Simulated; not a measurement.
# Be2Hg: one candidate structure

Where does Be2Hg go from the start given, anatase type (I4_1/amd, No. 141)?

Computed with an electronic-structure code (DFT PBE, scalar-relativistic, plane waves, PAW, unless a step's input says otherwise).

### 1 Starting point

It takes space group I4_1/amd (No. 141, tetragonal). Conventional cell: a = 4.060 Å, b = 4.060 Å, c = 10.204 Å, α = 90.00°, β = 90.00°, γ = 90.00°. Around Be (site symmetry 2mm) lie 3 Hg at 2.08 to 2.11 Å. Around Hg (site symmetry -4m2) lie 6 Be at 2.08 to 2.11 Å.

Structure file:

```
Be Hg
1.0
    -2.02975    2.02975    5.10199
     2.02975   -2.02975    5.10199
     2.02975    2.02975   -5.10199
Be Hg
4 2
Direct
  0.20660 0.20660 0.00000
  0.95660 0.45660 0.50000
  0.54340 0.04340 0.50000
  0.79340 0.79340 0.00000
  0.00000 0.00000 0.00000
  0.75000 0.25000 0.50000
```

### 2 A first look at the start

input.yaml reads:

```yaml
crystal:
  lattice:
    - [-2.0297505484, 2.0297505484, 5.1019938489]
    - [2.0297505484, -2.0297505484, 5.1019938489]
    - [2.0297505484, 2.0297505484, -5.1019938489]
  atoms:
    - { symbol: Be, position: [0.2066, 0.2066, 0.0] }
    - { symbol: Be, position: [0.9566, 0.4566, 0.5] }
    - { symbol: Be, position: [0.5434, 0.0434, 0.5] }
    - { symbol: Be, position: [0.7934, 0.7934, 0.0] }
    - { symbol: Hg, position: [0.0, 0.0, 0.0] }
    - { symbol: Hg, position: [0.75, 0.25, 0.5] }
basis:
  ecutwfc: 420
kpoints:
  mp_grid: { grid: [6, 6, 6] }
hamiltonian:
  xc: pbe
scf:
  occupations: { method: gaussian, width: 0.1 }
  lower_state_search: "off"
output:
  forces: true
  stress: true
  eigenvalues: true
```

The run is started by

```
> dft run input.yaml --threads 1 --pin off --max-ram 2560MiB --backend cpu --events-out ev --progress --plain --runs-dir out
```

Output, cut to the lines that bear on the results:

```text
[...]
SCF converged after 7 iterations
Free energy (F): -27988.366516 eV
[...]
E sigma→0 (E₀):  -27988.362680 eV
Entropy (-TS):   -0.007672 eV (-1.279 meV/atom)
Fermi energy:    11.520688 eV
[...]
--- Forces (eV/Å), atoms counted from 1 ---
  atom   1  Be    -0.00000000     0.00000000     0.90611061
  atom   2  Be     0.00000000     0.00000000     0.90611061
  atom   3  Be     0.00000000     0.00000000    -0.90611061
  atom   4  Be     0.00000000    -0.00000000    -0.90611061
  atom   5  Hg     0.00000000     0.00000000     0.00000000
  atom   6  Hg     0.00000000     0.00000000     0.00000000
[...]
--- Stress (GPa, compression-positive) ---
       40.037409       0.000000       0.000000
        0.000000      40.037409       0.000000
        0.000000       0.000000      53.007954
  P = ⅓ Tr σ = 44.3609 GPa (443.609 kbar)
--- Band table (eV; the first three rows and the last of 30) ---
[...]
```

Wall time 6 s (1 thread of Arm Neoverse V1, shared host); peak memory 0.35 GiB.

From the probe: pressure 44.4 GPa, largest force 0.91 eV/Å, gap on this mesh none (metal). Stress or forces are large, so a loose relaxation on a coarse mesh comes first.

[end of part 1 of 3]
